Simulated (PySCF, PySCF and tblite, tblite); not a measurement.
# C₅H₁₀O₂: conformers and averaged spectra, part 3 of 3

PySCF and tblite. Atoms count from 0. Earlier steps stand in the parts before.

### Step 17. Couplings, conformer 2: B3LYP/pcSseg-1+pcJ-1

Job settings and geometry (Å):

```
{"job": {"xc": "B3LYP", "basis": {"default": "pcSseg-1", "H": "pcJ-1"}, "nuclei": ["H", "F", "P", "Si", "B"], "kind": "j"}, "charge": 0, "multiplicity": 1}
C     -1.726488     0.640319    -0.303195
C     -0.760005    -0.440412     0.161597
C      0.121267    -0.939911    -0.984011
O      1.023536     0.062806    -1.388847
C      1.819046     0.483974    -0.329594
O      1.083587     1.019377     0.721424
C      0.182654     0.074511     1.250228
H     -2.394174     0.264588    -1.093979
H     -1.170602     1.498987    -0.706087
H     -2.353472     0.998782     0.527807
H     -1.323868    -1.299102     0.566872
H     -0.476273    -1.210479    -1.867034
H      0.681856    -1.843282    -0.662475
H      2.480263     1.275607    -0.706988
H      2.429513    -0.373661     0.041578
H      0.744787    -0.774273     1.694321
H     -0.368626     0.574198     2.060435
```

What it wrote:

```text
coarse grid: 13808 points
cycle   1  E = -346.7617618648  dE =  9.206e-01  |g| = 8.244e-01  |ddm| = 3.136e+00
cycle   2  E = -346.6076870958  dE =  1.541e-01  |g| = 1.238e+00  |ddm| = 1.708e+00
cycle   3  E = -346.8845554007  dE = -2.769e-01  |g| = 9.560e-02  |ddm| = 1.172e+00
cycle   4  E = -346.8859865811  dE = -1.431e-03  |g| = 3.952e-02  |ddm| = 9.745e-02
cycle   5  E = -346.8863481228  dE = -3.615e-04  |g| = 1.066e-02  |ddm| = 4.078e-02
cycle   6  E = -346.8863729765  dE = -2.485e-05  |g| = 1.178e-03  |ddm| = 9.407e-03
cycle   7  E = -346.8863732556  dE = -2.791e-07  |g| = 4.037e-04  |ddm| = 1.328e-03
final grid: 132176 points
cycle   8  E = -346.9650681527  dE = -4.818e-05  |g| = 7.543e-03  |ddm| = 2.499e-02
cycle   9  E = -346.9650571343  dE =  1.102e-05  |g| = 1.069e-02  |ddm| = 1.163e-02
cycle  10  E = -346.9650798873  dE = -2.275e-05  |g| = 8.663e-04  |ddm| = 7.104e-03
cycle  11  E = -346.9650800274  dE = -1.401e-07  |g| = 2.598e-04  |ddm| = 9.949e-04
cycle  12  E = -346.9650800411  dE = -1.373e-08  |g| = 4.837e-05  |ddm| = 2.493e-04
cycle  13  E = -346.9650800415  dE = -3.898e-10  |g| = 1.924e-05  |ddm| = 4.890e-05
converged SCF energy = -346.9650800415

Indirect spin-spin couplings (Hz)
  i      j    bonds     total        FC       PSO       DSO        SD
  7 H    8 H    2    -14.203   -14.138     2.063    -2.128         -
  7 H    9 H    2    -13.861   -13.766     2.251    -2.346         -
  7 H   10 H    3      3.832     3.905     0.214    -0.287         -
  7 H   13 H    6     -0.245    -0.029     0.981    -1.197         -
  7 H   14 H    6     -0.244    -0.008     1.190    -1.426         -
  7 H   15 H    4      2.276     2.509     1.479    -1.711         -
  8 H    9 H    2    -14.178   -14.112     2.066    -2.131         -
  8 H   10 H    3     15.665    16.036     2.223    -2.595         -
  8 H   11 H    4     -0.348    -0.272     0.054    -0.130         -
  8 H   12 H    4     -0.812    -0.510     1.441    -1.742         -
  8 H   14 H    6     -0.249    -0.003     1.094    -1.341         -
  8 H   15 H    4     -0.808    -0.507     1.440    -1.741         -
  8 H   16 H    4     -0.346    -0.272     0.045    -0.120         -
  9 H   10 H    3      3.887     3.959     0.209    -0.281         -
  9 H   12 H    4      2.269     2.501     1.479    -1.711         -
  9 H   13 H    6     -0.245    -0.029     0.983    -1.198         -
  9 H   14 H    6     -0.243    -0.007     1.190    -1.426         -
 10 H   11 H    3      1.441     1.501     0.335    -0.395         -
 10 H   12 H    3      3.115     3.025    -0.295     0.384         -
 10 H   13 H    5      0.690     1.035     1.662    -2.008         -
 10 H   14 H    5     -0.199    -0.017     0.778    -0.960         -
 10 H   15 H    3      3.130     3.039    -0.298     0.388         -
 10 H   16 H    3      1.432     1.492     0.336    -0.396         -
 11 H   12 H    2    -12.562   -12.481     1.608    -1.688         -
 11 H   13 H    4      0.389     0.695     1.763    -2.068         -
 11 H   14 H    4     -0.809    -0.501     1.444    -1.752         -
 11 H   15 H    4     -0.494    -0.242     1.321    -1.573         -
 11 H   16 H    4      2.631     2.904     1.611    -1.885         -
 12 H   13 H    4     -0.933    -0.600     1.500    -1.834         -
 12 H   14 H    4      0.273     0.001    -1.665     1.937         -
 12 H   16 H    4     -0.492    -0.240     1.322    -1.574         -
 13 H   14 H    2     -7.859    -7.761     1.684    -1.782         -
 13 H   15 H    4     -0.939    -0.605     1.501    -1.835         -
 13 H   16 H    4      0.382     0.688     1.762    -2.068         -
 14 H   15 H    4      0.277     0.007    -1.655     1.925         -
 14 H   16 H    4     -0.814    -0.506     1.447    -1.754         -
 15 H   16 H    2    -12.577   -12.496     1.608    -1.688         -
```

Wall time 29 s (1 thread of Arm Neoverse V1, shared host); peak memory 0.97 GiB.

This run: HOMO -7.31 eV, LUMO 0.99 eV; dipole 1.92 D.

### Step 18. Couplings, conformer 3: B3LYP/pcSseg-1+pcJ-1

Job settings and geometry (Å):

```
{"job": {"xc": "B3LYP", "basis": {"default": "pcSseg-1", "H": "pcJ-1"}, "nuclei": ["H", "F", "P", "Si", "B"], "kind": "j"}, "charge": 0, "multiplicity": 1}
C     -1.924522     0.110132    -0.425823
C     -0.746922     0.033708     0.533016
C      0.086261    -1.235511     0.288340
O      1.426714    -1.018412     0.658361
C      2.050140    -0.100666    -0.185611
O      1.178295     0.900465    -0.614461
C      0.223689     1.213340     0.373702
H     -2.546893    -0.797577    -0.377138
H     -1.564156     0.218430    -1.461514
H     -2.572458     0.970781    -0.199806
H     -1.116993     0.028831     1.572260
H      0.022008    -1.524926    -0.779920
H     -0.277882    -2.083837     0.884459
H      2.433386    -0.584766    -1.106113
H      2.898110     0.316871     0.392817
H      0.721151     1.442956     1.334876
H     -0.296926     2.122212     0.038334
```

What it wrote:

```text
coarse grid: 13808 points
cycle   1  E = -346.7588174591  dE =  9.041e-01  |g| = 8.137e-01  |ddm| = 3.161e+00
cycle   2  E = -346.6312421623  dE =  1.276e-01  |g| = 1.178e+00  |ddm| = 1.505e+00
cycle   3  E = -346.8773500764  dE = -2.461e-01  |g| = 9.121e-02  |ddm| = 9.775e-01
cycle   4  E = -346.8785884067  dE = -1.238e-03  |g| = 3.923e-02  |ddm| = 8.542e-02
cycle   5  E = -346.8789445915  dE = -3.562e-04  |g| = 9.286e-03  |ddm| = 3.879e-02
cycle   6  E = -346.8789620179  dE = -1.743e-05  |g| = 2.224e-03  |ddm| = 8.148e-03
cycle   7  E = -346.8789628637  dE = -8.458e-07  |g| = 6.282e-04  |ddm| = 1.771e-03
final grid: 132176 points
cycle   8  E = -346.9574543461  dE = -4.959e-05  |g| = 7.585e-03  |ddm| = 2.377e-02
cycle   9  E = -346.9574430754  dE =  1.127e-05  |g| = 1.075e-02  |ddm| = 1.217e-02
cycle  10  E = -346.9574664143  dE = -2.334e-05  |g| = 9.076e-04  |ddm| = 7.370e-03
cycle  11  E = -346.9574665681  dE = -1.538e-07  |g| = 2.341e-04  |ddm| = 9.436e-04
cycle  12  E = -346.9574665780  dE = -9.868e-09  |g| = 7.168e-05  |ddm| = 2.142e-04
cycle  13  E = -346.9574665787  dE = -7.781e-10  |g| = 2.957e-05  |ddm| = 6.622e-05
converged SCF energy = -346.9574665787

Indirect spin-spin couplings (Hz)
  i      j    bonds     total        FC       PSO       DSO        SD
  7 H    8 H    2    -13.873   -13.784     2.171    -2.260         -
  7 H    9 H    2    -14.388   -14.283     2.286    -2.391         -
  7 H   10 H    3      2.994     3.090     0.357    -0.452         -
  7 H   12 H    4     -0.224    -0.302    -0.552     0.629         -
  7 H   13 H    6     -0.182    -0.025     0.691    -0.847         -
  7 H   14 H    6     -0.251    -0.028     1.152    -1.376         -
  7 H   15 H    4      2.058     2.280     1.435    -1.656         -
  8 H    9 H    2    -13.658   -13.566     2.184    -2.277         -
  8 H   10 H    3     14.968    15.343     2.254    -2.628         -
  8 H   12 H    4     -0.360    -0.172     0.946    -1.134         -
  8 H   14 H    6     -0.234    -0.022     1.020    -1.232         -
  8 H   15 H    4     -0.528    -0.257     1.395    -1.666         -
  8 H   16 H    4     -0.230    -0.302    -0.633     0.706         -
  9 H   10 H    3      4.639     4.680     0.098    -0.139         -
  9 H   12 H    4     -0.664    -0.464     1.189    -1.389         -
  9 H   13 H    6     -0.228    -0.032     0.973    -1.169         -
  9 H   14 H    6     -0.231    -0.027     1.047    -1.251         -
  9 H   15 H    4     -0.250    -0.087     0.763    -0.925         -
 10 H   11 H    3     10.179    10.533     1.958    -2.312         -
 10 H   12 H    3     10.009     9.903    -0.479     0.584         -
 10 H   13 H    5     -0.316     0.003     1.565    -1.883         -
 10 H   15 H    3      6.933     6.771    -0.707     0.869         -
 10 H   16 H    3      0.447     0.594     0.835    -0.981         -
 11 H   12 H    2    -12.626   -12.579     1.545    -1.592         -
 11 H   13 H    4      1.230     1.096    -1.077     1.211         -
 11 H   14 H    4     -1.007    -0.640     1.719    -2.086         -
 11 H   15 H    4     -0.444    -0.118     1.581    -1.907         -
 11 H   16 H    4     -0.550    -0.298     1.085    -1.337         -
 12 H   13 H    4     -0.708    -0.418     1.353    -1.644         -
 12 H   15 H    4     -0.545    -0.322     0.970    -1.193         -
 13 H   14 H    2     -3.672    -3.556     1.735    -1.851         -
 13 H   15 H    4     -1.002    -0.625     1.758    -2.135         -
 14 H   15 H    4      1.038     0.927    -0.972     1.083         -
 14 H   16 H    4     -0.697    -0.412     1.327    -1.612         -
 15 H   16 H    2    -12.598   -12.535     1.599    -1.662         -
```

It took 29 s on 1 thread of Arm Neoverse V1, shared host; peak memory 0.97 GiB.

Key values: HOMO -6.92 eV, LUMO 1.12 eV; dipole 1.14 D.

### Step 19. Couplings, conformer 4: B3LYP/pcSseg-1+pcJ-1

Job settings and geometry (Å):

```
{"job": {"xc": "B3LYP", "basis": {"default": "pcSseg-1", "H": "pcJ-1"}, "nuclei": ["H", "F", "P", "Si", "B"], "kind": "j"}, "charge": 0, "multiplicity": 1}
C     -2.015768    -0.169985    -0.074034
C     -0.509583    -0.131150    -0.262615
C      0.065578     1.271592    -0.113865
O      1.453680     1.295298    -0.356645
C      2.101926     0.101022    -0.023316
O      1.505486    -0.539229     1.050027
C      0.223141    -1.040525     0.732898
H     -2.400540    -1.199122    -0.144448
H     -2.531425     0.430599    -0.838828
H     -2.299323     0.225451     0.914896
H     -0.278303    -0.465302    -1.289390
H     -0.154091     1.649776     0.904849
H     -0.402999     1.965173    -0.829759
H      3.132454     0.353496     0.267133
H      2.136170    -0.576535    -0.906997
H      0.296291    -2.074353     0.341326
H     -0.329691    -1.084178     1.685451
```

What it wrote:

```text
coarse grid: 13808 points
cycle   1  E = -346.7561319433  dE =  9.131e-01  |g| = 8.178e-01  |ddm| = 3.141e+00
cycle   2  E = -346.6267055884  dE =  1.294e-01  |g| = 1.187e+00  |ddm| = 1.579e+00
cycle   3  E = -346.8752770343  dE = -2.486e-01  |g| = 9.709e-02  |ddm| = 1.021e+00
cycle   4  E = -346.8767181566  dE = -1.441e-03  |g| = 4.299e-02  |ddm| = 9.162e-02
cycle   5  E = -346.8771631666  dE = -4.450e-04  |g| = 8.169e-03  |ddm| = 4.185e-02
cycle   6  E = -346.8771775572  dE = -1.439e-05  |g| = 1.320e-03  |ddm| = 7.868e-03
cycle   7  E = -346.8771779238  dE = -3.666e-07  |g| = 3.971e-04  |ddm| = 1.280e-03
final grid: 132176 points
cycle   8  E = -346.9559233319  dE = -5.113e-05  |g| = 8.023e-03  |ddm| = 2.624e-02
cycle   9  E = -346.9559102366  dE =  1.310e-05  |g| = 1.153e-02  |ddm| = 1.251e-02
cycle  10  E = -346.9559365692  dE = -2.633e-05  |g| = 9.772e-04  |ddm| = 7.768e-03
cycle  11  E = -346.9559367548  dE = -1.856e-07  |g| = 2.278e-04  |ddm| = 1.061e-03
cycle  12  E = -346.9559367653  dE = -1.053e-08  |g| = 4.520e-05  |ddm| = 2.222e-04
cycle  13  E = -346.9559367656  dE = -3.220e-10  |g| = 2.136e-05  |ddm| = 5.299e-05
converged SCF energy = -346.9559367656

Indirect spin-spin couplings (Hz)
  i      j    bonds     total        FC       PSO       DSO        SD
  7 H    8 H    2    -14.964   -14.847     2.298    -2.415         -
  7 H    9 H    2    -14.196   -14.095     2.226    -2.327         -
  7 H   10 H    3      3.820     3.893     0.203    -0.276         -
  7 H   11 H    4     -0.738    -0.542     1.174    -1.370         -
  7 H   12 H    4     -0.559    -0.357     1.229    -1.430         -
  7 H   16 H    4     -0.176    -0.242    -0.479     0.544         -
  8 H    9 H    2    -13.611   -13.499     2.240    -2.353         -
  8 H   10 H    3      4.061     4.089     0.007    -0.035         -
  8 H   11 H    4     -0.322    -0.231     0.359    -0.450         -
  8 H   13 H    6     -0.185     0.023     1.088    -1.296         -
  8 H   15 H    4     -0.549    -0.353     1.174    -1.370         -
  9 H   10 H    3     14.354    14.716     2.240    -2.602         -
  9 H   12 H    4     -0.340    -0.269     0.218    -0.289         -
  9 H   14 H    6     -0.162     0.030     0.976    -1.168         -
  9 H   15 H    4     -0.351    -0.171     0.894    -1.075         -
 10 H   11 H    3     13.048    13.440     2.172    -2.564         -
 10 H   12 H    3      4.757     4.758    -0.061     0.060         -
 10 H   13 H    5     -0.187     0.087     1.232    -1.507         -
 10 H   14 H    5      0.395     0.065    -1.941     2.271         -
 10 H   15 H    3      9.391     9.272    -0.626     0.745         -
 10 H   16 H    3     11.421    11.788     1.983    -2.350         -
 11 H   12 H    2    -11.038   -10.991     1.548    -1.595         -
 11 H   13 H    4     -0.604    -0.320     1.095    -1.379         -
 11 H   14 H    4      1.476     1.846     1.756    -2.126         -
 11 H   15 H    4     -0.614    -0.326     1.513    -1.801         -
 12 H   13 H    4     -0.335    -0.026     1.805    -2.114         -
 12 H   14 H    4     -0.468    -0.204     1.056    -1.320         -
 12 H   15 H    4      1.545     1.805     1.550    -1.811         -
 12 H   16 H    4     -0.713    -0.457     1.342    -1.598         -
 13 H   14 H    2     -6.424    -6.340     1.633    -1.717         -
 13 H   15 H    4     -0.875    -0.580     1.411    -1.707         -
 13 H   16 H    4      0.192     0.501     1.751    -2.059         -
 14 H   15 H    4      0.780     0.694    -0.868     0.954         -
 14 H   16 H    4     -0.962    -0.623     1.693    -2.032         -
 15 H   16 H    2    -11.602   -11.532     1.618    -1.688         -
```

Run time: 29 s. Hardware: 1 thread of Arm Neoverse V1, shared host; peak memory 0.97 GiB.

Key values: HOMO -6.92 eV, LUMO 0.89 eV; dipole 2.13 D.

### Step 20. The ensemble: properties at PBE0/pcSseg-1

Job settings and geometry (Å):

```
{"job": {"study": "conf", "smiles": "CC1COCOC1", "search": {"seed": 6435, "n_embed": 90, "ff_keep": 14, "window": 4.0, "nmax": 7, "temps": [200, 250, 298.15, 350, 400], "t_ref": 298.15, "order": 0.0005, "geom": true}, "level": {"nmr": {"xc": "PBE0", "basis": "pcSseg-1"}, "sp": {"xc": "PBE0", "basis": "def2-TZVP"}, "j": {"xc": "B3LYP", "basis": {"default": "pcSseg-1", "H": "pcJ-1"}, "nuclei": ["H", "F", "P", "Si", "B"], "top": 4}}, "kind": "conf"}, "charge": 0, "multiplicity": 1}
C     -1.986783    -0.269441    -0.364072
C     -0.684863     0.102281     0.320961
C      0.228734    -1.102876     0.522980
O      1.464877    -0.715789     1.069283
C      2.091429     0.240356     0.279634
O      1.345480     1.404610     0.145041
C      0.101745     1.151287    -0.459237
H     -2.546438    -1.017321     0.218831
H     -1.804883    -0.695158    -1.365095
H     -2.638233     0.609274    -0.489700
H     -0.891843     0.525716     1.319285
H      0.385979    -1.611796    -0.453763
H     -0.217784    -1.835663     1.211965
H      2.300687    -0.187687    -0.729661
H      3.034844     0.508695     0.773054
H     -0.439664     2.108270    -0.505933
H      0.249716     0.797269    -1.503486
```

What it wrote:

```text
conformer  sym    E(xTB)   E(DFT)   G(298.15 K)  weight  dipole/D
    1     Cs      0.000    0.000    0.000   0.8457    1.900
    2     Cs      0.502    0.942    1.009   0.1540    1.830
    3     C1      4.156    5.637    4.935   0.0002    1.120
    4     C1      4.722    6.227    5.358   0.0001    2.020

mean shielding (ppm) by class
class atoms           200 K      250 K   298.15 K      350 K      400 K
  0 C  0            170.206    170.057    169.929    169.811    169.713
  1 C  1             153.58    153.519    153.466    153.417    153.377
  2 C  2,6          110.092    110.159    110.218    110.276     110.33
  3 O  3,5          259.013    259.603    260.116    260.605    261.033
  4 C  4               89.6     89.555     89.518     89.485     89.461
  5 H  7,8,9         30.636     30.603     30.575     30.549     30.528
  6 H  10            29.627     29.664     29.696     29.725     29.748
  7 H  11,16         28.331     28.298     28.269     28.243     28.222
  8 H  12,15           27.4     27.412     27.423     27.433     27.441
  9 H  13            26.936     26.909     26.885     26.862     26.844
 10 H  14            26.378     26.397     26.414      26.43     26.442
```

Energies: PBE0/def2-TZVP with D3(BJ).

Conformer by conformer (298 K):

```csv
no.,group,mirror pair,ΔE xTB,ΔE DFT,ΔG,weight (%),μ (D),"A, B, C (GHz)"
1,Cs,no,0.00,0.00,0.00,84.6,1.90,"4.72, 2.40, 1.74"
2,Cs,no,0.50,0.94,1.01,15.4,1.83,"3.87, 2.84, 2.15"
3,C1,yes,4.16,5.64,4.93,0.0,1.12,"4.57, 2.49, 1.92"
4,C1,yes,4.72,6.23,5.36,0.0,2.02,"4.68, 2.41, 1.77"
```

Energies in kcal/mol. ΔG holds xTB vibrations and rotation, symmetry numbers and mirror pairs.

Weights (%) by temperature:

```csv
no.,200 K,250 K,298 K,350 K,400 K
1,92.4,88.2,84.6,81.2,78.4
2,7.6,11.8,15.4,18.7,21.3
3,0.0,0.0,0.0,0.1,0.2
4,0.0,0.0,0.0,0.0,0.1
```

How the weights hang on the way they are made:

```csv
scheme,1,2,3,4,mean μ (D)
DFT free energy,85,15,0,0,1.89
"DFT energy, symmetry counted",83,17,0,0,1.89
DFT energy alone,83,17,0,0,1.89
"xTB energy, symmetry counted",70,30,0,0,1.88
xTB free energy,72,28,0,0,1.88
lowest conformer only,100,0,0,0,1.90
equal weights,25,25,25,25,1.72
conformers found from three starts alone,0,100,0,0,1.83
```

Shifts against references run at the same level (¹⁷O H2O 334.6, ¹H TMS 31.27, ¹³C TMS 184.4 ppm of shielding), by class of atoms, at 298 K:

```csv
atoms,environment,no. 1,no. 2,no. 3,average
C4,sp3 carbon bearing two oxygens,94.7,95.8,94.7,94.9
"C2, C6",sp3 CH2 bonded to O,74.4,72.8,66.9,74.2
C1,sp3 CH in a ring,30.7,32.2,33.8,30.9
C0,methyl carbon,13.9,17.5,17.4,14.5
H14,hydrogen on an sp3 carbon bearing two oxygens,4.93,4.45,4.94,4.85
H13,hydrogen on an sp3 carbon bearing two oxygens,4.28,4.95,4.91,4.38
"H12, H15",hydrogen on an sp3 CH2 bonded to O,3.89,3.59,3.68,3.84
"H11, H16",hydrogen on an sp3 CH2 bonded to O,2.88,3.67,3.03,3.00
H10,hydrogen on an sp3 CH in a ring,1.71,0.81,1.80,1.57
"H7, H8, H9",hydrogen on a methyl carbon,0.57,1.35,0.86,0.69
"O3, O5",ether oxygen,76.6,62.5,40.8,74.4
```

Couplings (Hz, B3LYP/pcSseg-1+pcJ-1; one pair named for each class), from conformers that hold 100 % of the weight:

```csv
pair,bonds,no. 1,no. 2,no. 3,average
H7–H8,2,-14.4,-14.1,-14.0,-14.4
H11–H12,2,-12.6,-12.6,-12.6,-12.6
H13–H14,2,-7.9,-7.9,-3.7,-7.9
H10–H11,3,11.2,1.4,5.3,9.7
H7–H10,3,7.7,7.8,7.5,7.7
H10–H12,3,5.0,3.1,8.5,4.7
H12–H15,4,2.2,0.0,-0.6,1.9
H11–H14,4,-0.9,-0.8,-0.8,-0.9
H12–H13,4,-0.8,-0.9,-0.9,-0.8
H11–H15,4,-0.7,-0.5,-0.2,-0.7
```

Effective distances for nuclear Overhauser effects, ⟨r⁻⁶⟩^(−1/6) over all pairs of two classes (Å): H13···H14 1.81; H11···H12 2.00; H10···H12 2.45; H11···H13 2.47; H7···H10 2.63; H7···H11 2.88; H10···H11 2.94; H7···H12 3.08.

### Step 21. Outcome

This closing draws on all 3 parts.

```
                           quantity                                                value
                         conformers  4; the first in weight is no. 1 (Cs), 85 % at 298 K
            root-mean-square dipole                                               1.89 D
averaged ¹³C shifts (PBE0/pcSseg-1)                           94.9, 74.2, 30.9, 14.5 ppm
 averaged ¹H shifts (PBE0/pcSseg-1)               4.85, 4.38, 3.84, 3.00, 1.57, 0.69 ppm
```

**Reading.** At 298 K conformer 1 holds 85 % of the ensemble (92 % at 200 K, 78 % at 400 K). Among conformers over 5 %, H10 differs by 0.89 ppm, while the average moves by 0.12 ppm from 200 to 400 K. Among vicinal couplings, H10–H11 differs most between the conformers listed (11.2 for no. 1, 1.4 for no. 2, 5.3 for no. 3; average 9.7 Hz).
